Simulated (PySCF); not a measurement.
# isohexylamine (C₆H₁₅N): runs on many settings, part 2 of 3

PySCF 2.14.0. Atoms count from 0.

## 4. NMR shieldings: PBE0/pcseg-1

What the job is given:

```
{"job": {"kind": "nmr", "xc": "PBE0", "basis": "pcseg-1", "pop": false}, "charge": 0, "multiplicity": 1}
C     -2.175801     1.081343    -1.092087
C     -1.427758    -0.046158    -0.382327
C     -1.933719    -0.176686     1.052363
C      0.079373     0.222092    -0.436847
C      0.934658    -0.948894     0.040053
C      2.425462    -0.661922    -0.132926
N      2.814303     0.497994     0.654268
H     -3.247831     0.896846    -1.084159
H     -1.850950     1.168550    -2.126475
H     -1.986962     2.029520    -0.593149
H     -1.632117    -0.985219    -0.910460
H     -1.468456    -1.017999     1.558836
H     -3.010599    -0.332548     1.060400
H     -1.715034     0.729642     1.613083
H      0.354735     0.447779    -1.469587
H      0.318572     1.099432     0.165019
H      0.739500    -1.150533     1.094918
H      0.681572    -1.847977    -0.526745
H      2.996111    -1.571221     0.128655
H      2.633686    -0.428698    -1.181159
H      3.799872     0.698521     0.525773
H      2.660974     0.315521     1.640919
```

Method: GIAO PBE0/pcseg-1 NMR shielding, non-relativistic, gas phase.

Standard output:

```text
coarse grid: 16880 points
cycle   1  E = -291.9032826187  dE =  4.920e-01  |g| = 4.741e-01  |ddm| = 4.214e+00
cycle   2  E = -291.8878137436  dE =  1.547e-02  |g| = 5.503e-01  |ddm| = 1.045e+00
cycle   3  E = -291.9635486692  dE = -7.573e-02  |g| = 3.845e-02  |ddm| = 5.654e-01
cycle   4  E = -291.9637858930  dE = -2.372e-04  |g| = 2.042e-02  |ddm| = 5.147e-02
cycle   5  E = -291.9638772355  dE = -9.134e-05  |g| = 3.998e-03  |ddm| = 1.983e-02
cycle   6  E = -291.9638806655  dE = -3.430e-06  |g| = 8.294e-04  |ddm| = 4.232e-03
final grid: 158824 points
cycle   7  E = -292.0050696601  dE = -5.313e-05  |g| = 1.040e-02  |ddm| = 3.646e-02
cycle   8  E = -292.0050599145  dE =  9.746e-06  |g| = 1.215e-02  |ddm| = 2.154e-02
cycle   9  E = -292.0050981487  dE = -3.823e-05  |g| = 5.619e-04  |ddm| = 1.207e-02
cycle  10  E = -292.0050982127  dE = -6.394e-08  |g| = 2.192e-04  |ddm| = 7.836e-04
cycle  11  E = -292.0050982231  dE = -1.044e-08  |g| = 4.365e-05  |ddm| = 2.050e-04
cycle  12  E = -292.0050982235  dE = -4.123e-10  |g| = 1.190e-05  |ddm| = 5.907e-05
converged SCF energy = -292.0050982235

GIAO shielding tensors (ppm)
atom      isotropic    diamagn.    paramagn.     s11        s22        s33       span
  0 C      168.341     246.576     -78.235    147.940    161.504    195.579     47.639
  1 C      160.612     245.924     -85.312    152.583    158.880    170.374     17.791
  2 C      172.573     248.173     -75.601    157.320    166.008    194.390     37.070
  3 C      153.815     249.865     -96.050    130.166    153.221    178.058     47.892
  4 C      159.103     247.092     -87.989    140.964    160.999    175.346     34.382
  5 C      147.130     243.557     -96.427    131.722    147.313    162.356     30.635
  6 N      235.078     314.267     -79.189    197.137    247.164    260.932     63.795
  7 H       30.728      29.348       1.380     26.287     28.218     37.680     11.393
  8 H       30.716      30.117       0.599     26.265     28.597     37.286     11.021
  9 H       30.988      30.173       0.815     27.739     29.155     36.071      8.332
 10 H       30.606      33.319      -2.714     27.364     29.241     35.212      7.848
 11 H       30.490      31.565      -1.075     25.192     30.142     36.136     10.944
 12 H       30.846      30.283       0.563     26.504     28.388     37.645     11.142
 13 H       31.397      31.254       0.143     28.287     29.231     36.672      8.385
 14 H       30.757      34.434      -3.677     25.265     32.195     34.810      9.545
 15 H       29.831      33.346      -3.516     24.806     31.144     33.541      8.736
 16 H       30.408      33.082      -2.674     25.623     31.737     33.863      8.239
 17 H       30.644      32.451      -1.807     25.880     30.406     35.646      9.766
 18 H       28.361      28.782      -0.421     22.503     27.787     34.793     12.289
 19 H       29.219      30.146      -0.927     25.397     28.363     33.896      8.499
 20 H       31.211      28.764       2.447     23.641     28.068     41.923     18.282
 21 H       32.120      31.374       0.747     25.363     30.908     40.090     14.727
```

Wall time 23 s (1 thread of Arm Neoverse V1, shared host); peak memory 0.77 GiB.

The references, computed at this level on geometries of the same kind, shield at (ppm): 1H TMS 31.87, 13C TMS 197.0, 15N NH3 270.9. Their shielding less the atom's gives the shift. The references are single molecules in the gas phase, so shifts against H2O, NH3, PH3, H3PO4 or CFCl3 are not on the usual liquid scales and can be off by tens of ppm. Atoms listed in one row are averaged.

```
                    atoms                         environment  σ (ppm)  δ (ppm)
                       C5                 sp3 CH2 bonded to N    147.1     49.8
                       C3                             sp3 CH2    153.8     43.1
                       C4                             sp3 CH2    159.1     37.9
                       C1                              sp3 CH    160.6     36.3
                   C0, C2                       methyl carbon    170.5     26.5
                 H18, H19  hydrogen on an sp3 CH2 bonded to N    28.79     3.08
                 H14, H15              hydrogen on an sp3 CH2    30.29     1.58
                 H16, H17              hydrogen on an sp3 CH2    30.53     1.35
                      H10               hydrogen on an sp3 CH    30.61     1.27
H7, H8, H9, H11, H12, H13         hydrogen on a methyl carbon    30.86     1.01
                 H20, H21       hydrogen on an amine nitrogen    31.67     0.21
                       N6                      amine nitrogen    235.1     35.8
```

## 5. J couplings: PBE0/cc-pVDZ in dimethylsulfoxide

Settings changed since step 4:

```diff
@@ -1,2 +1,2 @@
-{"job": {"kind": "nmr", "xc": "PBE0", "basis": "pcseg-1", "pop": false}, "charge": 0, "multiplicity": 1}
+{"job": {"kind": "j", "xc": "PBE0", "basis": "cc-pVDZ", "solvent": "dimethylsulfoxide", "scf": {"guess": "vsap"}}, "charge": 0, "multiplicity": 1}
 C     -2.175801     1.081343    -1.092087
```

With the program's defaults for keys left out, this is: PBE0/cc-pVDZ indirect spin-spin coupling, non-relativistic, IEF-PCM dimethylsulfoxide.

Standard output:

```text
final grid: 158824 points
cycle   1  E = -287.5209843087  dE =  2.211e+00  |g| = 3.898e+00  |ddm| = 1.472e+01
cycle   2  E = -284.7407895595  dE =  2.780e+00  |g| = 5.271e+00  |ddm| = 1.760e+01
cycle   3  E = -291.8229063814  dE = -7.082e+00  |g| = 1.019e+00  |ddm| = 1.042e+01
cycle   4  E = -291.9809424708  dE = -1.580e-01  |g| = 6.449e-01  |ddm| = 2.517e+00
cycle   5  E = -292.0812887196  dE = -1.003e-01  |g| = 4.355e-02  |ddm| = 9.627e-01
cycle   6  E = -292.0815468113  dE = -2.581e-04  |g| = 3.092e-02  |ddm| = 1.024e-01
cycle   7  E = -292.0817604884  dE = -2.137e-04  |g| = 3.931e-03  |ddm| = 5.051e-02
cycle   8  E = -292.0817638464  dE = -3.358e-06  |g| = 6.849e-04  |ddm| = 6.327e-03
cycle   9  E = -292.0817639463  dE = -9.986e-08  |g| = 2.899e-04  |ddm| = 1.515e-03
cycle  10  E = -292.0817639671  dE = -2.085e-08  |g| = 4.495e-05  |ddm| = 5.413e-04
cycle  11  E = -292.0817639677  dE = -5.419e-10  |g| = 1.436e-05  |ddm| = 1.018e-04
converged SCF energy = -292.0817639677

Indirect spin-spin couplings (Hz)
  i      j    bonds     total        FC       PSO       DSO        SD
  0 C    1 C    1     47.913    48.073    -0.374     0.215         -
  0 C    2 C    2     -1.759    -1.599    -0.165     0.005         -
  0 C    3 C    2     -0.009     0.138    -0.174     0.027         -
  0 C    4 C    3      4.716     4.756     0.011    -0.051         -
  0 C    7 H    1    128.559   126.987     0.869     0.703         -
  0 C    8 H    1    129.948   128.385     0.853     0.709         -
  0 C    9 H    1    130.243   128.694     0.813     0.736         -
  0 C   10 H    2     -2.314    -2.256     0.058    -0.117         -
  0 C   11 H    3      8.551     8.716     0.278    -0.443         -
  0 C   12 H    3      2.389     2.369    -0.010     0.029         -
  0 C   13 H    3      2.133     2.133    -0.002     0.002         -
  0 C   14 H    3      2.967     2.910    -0.074     0.131         -
  0 C   15 H    3      1.349     1.343    -0.028     0.035         -
  0 C   16 H    4     -0.285    -0.214     0.165    -0.237         -
  0 C   17 H    4     -0.310    -0.263     0.134    -0.181         -
  0 C   18 H    5      0.239     0.290     0.168    -0.219         -
  1 C    2 C    1     46.833    47.026    -0.412     0.220         -
  1 C    3 C    1     52.366    52.645    -0.536     0.257         -
  1 C    4 C    2      0.723     0.833    -0.153     0.043         -
  1 C    5 C    3      5.165     5.195     0.008    -0.039         -
  1 C    7 H    2     -2.001    -2.022     0.119    -0.098         -
  1 C    8 H    2     -1.740    -1.767     0.118    -0.090         -
  1 C    9 H    2     -2.826    -2.881     0.125    -0.069         -
  1 C   10 H    1    137.920   136.336     0.455     1.129         -
  1 C   11 H    2     -2.061    -2.083     0.092    -0.070         -
  1 C   12 H    2     -2.282    -2.310     0.113    -0.085         -
  1 C   13 H    2     -2.756    -2.802     0.105    -0.059         -
  1 C   14 H    2     -2.521    -2.553     0.010     0.022         -
  1 C   15 H    2     -2.323    -2.382     0.036     0.024         -
  1 C   16 H    3      0.691     0.662    -0.063     0.092         -
  1 C   17 H    3      2.232     2.167    -0.083     0.148         -
  1 C   18 H    4      0.248     0.303     0.173    -0.228         -
  1 C   19 H    4     -0.346    -0.308     0.096    -0.134         -
  2 C    3 C    2     -1.804    -1.687    -0.141     0.024         -
  2 C    4 C    3      1.013     1.031    -0.042     0.024         -
  2 C    7 H    3      1.943     1.933    -0.008     0.018         -
  2 C    8 H    3      7.913     8.087     0.275    -0.449         -
  2 C    9 H    3      2.358     2.358    -0.013     0.012         -
  2 C   10 H    2     -1.718    -1.688     0.074    -0.104         -
  2 C   11 H    1    127.735   126.150     0.837     0.748         -
  2 C   12 H    1    129.645   128.056     0.869     0.720         -
  2 C   13 H    1    128.548   126.981     0.807     0.760         -
  2 C   14 H    3      6.021     6.180     0.257    -0.416         -
  2 C   15 H    3      2.865     2.799    -0.032     0.098         -
  2 C   16 H    4      0.238     0.142    -0.186     0.282         -
  2 C   19 H    5      0.207     0.264     0.147    -0.204         -
  3 C    4 C    1     52.437    52.733    -0.537     0.241         -
  3 C    5 C    2     -1.011    -0.906    -0.142     0.037         -
  3 C    6 N    3     -1.344    -1.381     0.050    -0.015     0.001
  3 C    7 H    3      7.655     7.807     0.241    -0.393         -
  3 C    8 H    3      1.674     1.634    -0.056     0.096         -
  3 C    9 H    3      1.900     1.861    -0.056     0.095         -
  3 C   10 H    2     -1.904    -1.913     0.006     0.003         -
  3 C   11 H    3      1.001     0.995    -0.047     0.053         -
  3 C   12 H    3      6.842     6.993     0.243    -0.393         -
  3 C   13 H    3      2.592     2.555    -0.062     0.099         -
  3 C   14 H    1    133.632   131.996     0.581     1.055         -
  3 C   15 H    1    134.711   133.168     0.459     1.084         -
  3 C   16 H    2     -1.842    -1.873     0.049    -0.018         -
  3 C   17 H    2     -2.449    -2.430     0.024    -0.042         -
  3 C   18 H    3      5.184     5.322     0.239    -0.377         -
  3 C   19 H    3      2.107     2.000    -0.018     0.125         -
  3 C   21 H    4     -0.211    -0.190     0.034    -0.056         -
  4 C    5 C    1     52.781    53.014    -0.461     0.228         -
  4 C    6 N    2     -2.183    -2.285     0.087    -0.006     0.021
  4 C    7 H    4      1.123     1.197     0.190    -0.264         -
  4 C    8 H    4     -0.155    -0.106     0.103    -0.151         -
  4 C    9 H    4     -0.253    -0.202     0.146    -0.197         -
  4 C   10 H    3      1.901     1.802    -0.060     0.159         -
  4 C   11 H    4      0.217     0.104    -0.196     0.309         -
  4 C   14 H    2     -2.909    -2.911     0.015    -0.013         -
  4 C   15 H    2     -3.064    -3.108     0.041     0.003         -
  4 C   16 H    1    135.246   133.645     0.581     1.020         -
  4 C   17 H    1    136.166   134.569     0.625     0.972         -
  4 C   18 H    2      0.300     0.362     0.021    -0.083         -
  4 C   19 H    2     -2.665    -2.655     0.065    -0.075         -
  4 C   20 H    3      8.574     8.778     0.353    -0.557         -
  4 C   21 H    3      1.284     1.209     0.032     0.043         -
  5 C    6 N    1    -12.002   -11.252    -0.077    -0.080    -0.594
  5 C   10 H    4     -0.310    -0.266     0.100    -0.144         -
  5 C   14 H    3      2.793     2.746    -0.099     0.146         -
  5 C   15 H    3      1.132     1.128    -0.064     0.068         -
  5 C   16 H    2     -3.372    -3.353     0.023    -0.043         -
  5 C   17 H    2     -1.327    -1.311     0.045    -0.061         -
  5 C   18 H    1    136.200   134.916     0.367     0.917         -
  5 C   19 H    1    143.289   142.083     0.253     0.953         -
  5 C   20 H    2     -0.514    -0.482     0.361    -0.393         -
  5 C   21 H    2     -1.980    -1.995     0.366    -0.351         -
  6 N   10 H    5     -0.268    -0.298    -0.055     0.082     0.003
  6 N   14 H    4      0.171     0.153     0.010     0.002     0.005
  6 N   16 H    3     -1.462    -1.380    -0.089    -0.015     0.022
  6 N   17 H    3     -4.282    -4.379    -0.087     0.185    -0.002
  6 N   18 H    2     -0.123    -0.142    -0.141     0.129     0.032
  6 N   19 H    2     -2.784    -2.681    -0.177     0.071     0.004
  6 N   20 H    1    -66.535   -63.818    -2.437    -0.275    -0.005
  6 N   21 H    1    -64.262   -61.524    -2.441    -0.296    -0.001
  7 H    8 H    2    -11.438   -10.930     2.032    -2.539         -
  7 H    9 H    2    -11.436   -10.951     1.988    -2.473         -
  7 H   10 H    3      1.999     2.059     0.242    -0.302         -
  7 H   11 H    4     -0.505    -0.051     1.024    -1.478         -
  7 H   13 H    4     -0.350    -0.181     0.419    -0.588         -
  7 H   14 H    4     -0.283     0.150     0.976    -1.409         -
  7 H   15 H    4     -0.742    -0.304     1.004    -1.442         -
  7 H   16 H    5     -0.350    -0.087     0.717    -0.981         -
  7 H   17 H    5     -0.314    -0.101     0.589    -0.803         -
  7 H   19 H    6     -0.181     0.010     0.531    -0.722         -
  7 H   20 H    7     -0.253    -0.010     0.630    -0.873         -
  7 H   21 H    7     -0.186    -0.001     0.510    -0.695         -
  8 H    9 H    2    -11.466   -10.991     1.970    -2.445         -
  8 H   10 H    3      1.978     2.021     0.218    -0.261         -
  8 H   11 H    4      1.789     2.304     1.274    -1.789         -
  8 H   12 H    4     -0.402     0.068     1.064    -1.534         -
  8 H   13 H    4     -0.709    -0.230     1.094    -1.574         -
  8 H   14 H    4      0.292    -0.247    -1.290     1.829         -
  8 H   15 H    4     -0.331    -0.186     0.361    -0.505         -
  8 H   16 H    5     -0.288     0.017     0.788    -1.093         -
  8 H   18 H    6     -0.189    -0.001     0.522    -0.711         -
  8 H   20 H    7     -0.169    -0.002     0.437    -0.604         -
  8 H   21 H    7     -0.172    -0.000     0.483    -0.655         -
  9 H   10 H    3      8.421     9.360     1.798    -2.737         -
  9 H   11 H    4     -0.710    -0.230     1.090    -1.570         -
  9 H   12 H    4     -0.349    -0.204     0.358    -0.502         -
  9 H   14 H    4     -0.232    -0.206     0.078    -0.103         -
  9 H   15 H    4      0.202    -0.234    -1.007     1.444         -
  9 H   16 H    5     -0.182     0.005     0.508    -0.694         -
  9 H   17 H    5     -0.252     0.052     0.795    -1.099         -
  9 H   18 H    6     -0.213     0.012     0.614    -0.839         -
  9 H   20 H    7     -0.150     0.001     0.389    -0.541         -
 10 H   11 H    3      2.239     2.248     0.131    -0.140         -
 10 H   12 H    3      1.633     1.697     0.257    -0.321         -
 10 H   13 H    3      8.169     9.096     1.786    -2.713         -
 10 H   14 H    3      1.141     1.174     0.177    -0.210         -
 10 H   15 H    3      7.269     8.169     1.660    -2.561         -
 10 H   16 H    4     -0.267    -0.195     0.135    -0.207         -
 10 H   17 H    4      0.332    -0.232    -1.273     1.838         -
 10 H   20 H    6     -0.188     0.128     0.797    -1.114         -
 10 H   21 H    6     -0.239    -0.016     0.586    -0.809         -
 11 H   12 H    2    -11.663   -11.195     1.955    -2.423         -
 11 H   13 H    2    -11.279   -10.820     1.895    -2.353         -
 11 H   14 H    4     -0.875    -0.361     1.084    -1.597         -
 11 H   15 H    4     -0.284    -0.192     0.207    -0.299         -
 11 H   16 H    5      0.580    -0.240    -2.127     2.946         -
 11 H   17 H    5      0.208     0.042    -0.427     0.593         -
 11 H   19 H    6     -0.160     0.045     0.566    -0.771         -
 11 H   20 H    7     -0.238    -0.004     0.593    -0.827         -
 12 H   13 H    2    -11.525   -11.054     1.946    -2.417         -
 12 H   14 H    4      0.695     1.197     1.206    -1.708         -
 12 H   15 H    4     -0.672    -0.256     0.985    -1.401         -
 12 H   16 H    5     -0.288    -0.076     0.525    -0.737         -
 12 H   17 H    5     -0.202     0.026     0.565    -0.794         -
 12 H   18 H    6     -0.178     0.055     0.627    -0.860         -
 12 H   20 H    7     -0.285    -0.005     0.713    -0.992         -
 13 H   14 H    4     -0.645    -0.220     0.937    -1.362         -
 13 H   15 H    4      0.254    -0.275    -1.192     1.721         -
 13 H   16 H    5      0.216     0.044    -0.420     0.593         -
 13 H   17 H    5     -0.307     0.010     0.768    -1.085         -
 13 H   18 H    6     -0.193    -0.001     0.520    -0.712         -
 13 H   19 H    6     -0.215    -0.008     0.560    -0.767         -
 13 H   20 H    7     -0.195    -0.001     0.481    -0.675         -
 14 H   15 H    2    -11.748   -11.501     1.297    -1.544         -
 14 H   16 H    3      8.323     9.211     1.687    -2.575         -
 14 H   17 H    3      1.662     1.684     0.204    -0.226         -
 14 H   18 H    4     -0.573    -0.160     0.917    -1.329         -
 14 H   19 H    4      0.269    -0.314    -1.289     1.872         -
 14 H   20 H    5     -0.252     0.051     0.668    -0.971         -
 14 H   21 H    5     -0.376     0.022     0.905    -1.302         -
 15 H   16 H    3      2.575     2.491    -0.011     0.094         -
 15 H   17 H    3      8.195     9.085     1.696    -2.586         -
 15 H   18 H    4     -1.081    -0.582     1.074    -1.573         -
 15 H   19 H    4     -0.368    -0.256     0.222    -0.334         -
 15 H   20 H    5     -0.459    -0.117     0.764    -1.105         -
 15 H   21 H    5      0.260     0.050    -0.513     0.724         -
 16 H   17 H    2    -11.549   -11.218     1.495    -1.827         -
 16 H   18 H    3      1.951     1.997     0.217    -0.264         -
 16 H   19 H    3      8.239     9.184     1.753    -2.698         -
 16 H   20 H    4     -0.941    -0.362     1.383    -1.963         -
 16 H   21 H    4      0.436    -0.103    -1.181     1.719         -
 17 H   18 H    3      1.760     1.712     0.049    -0.001         -
 17 H   19 H    3      1.388     1.431     0.264    -0.307         -
 17 H   20 H    4      0.846     1.448     1.423    -2.026         -
 17 H   21 H    4     -0.858    -0.351     1.108    -1.615         -
 18 H   19 H    2     -9.344    -8.884     1.585    -2.045         -
 18 H   20 H    3      0.996     1.280     0.607    -0.891         -
 18 H   21 H    3      1.386     1.648     0.568    -0.830         -
 19 H   20 H    3      1.209     1.331     0.482    -0.604         -
 19 H   21 H    3     10.327    11.497     2.491    -3.661         -
 20 H   21 H    2     -7.550    -7.181     4.059    -4.428         -
```

Wall time 58 s (1 thread of Arm Neoverse V1, shared host); peak memory 0.97 GiB.

The basis is not made for couplings: without tight functions at the nuclei these values are rough.

Key values: J(C5,H18) 139.7 Hz, J(C1,H10) 137.9 Hz, J(C4,H16) 135.7 Hz (means over like pairs).

(Continued in part 3 of 3.)
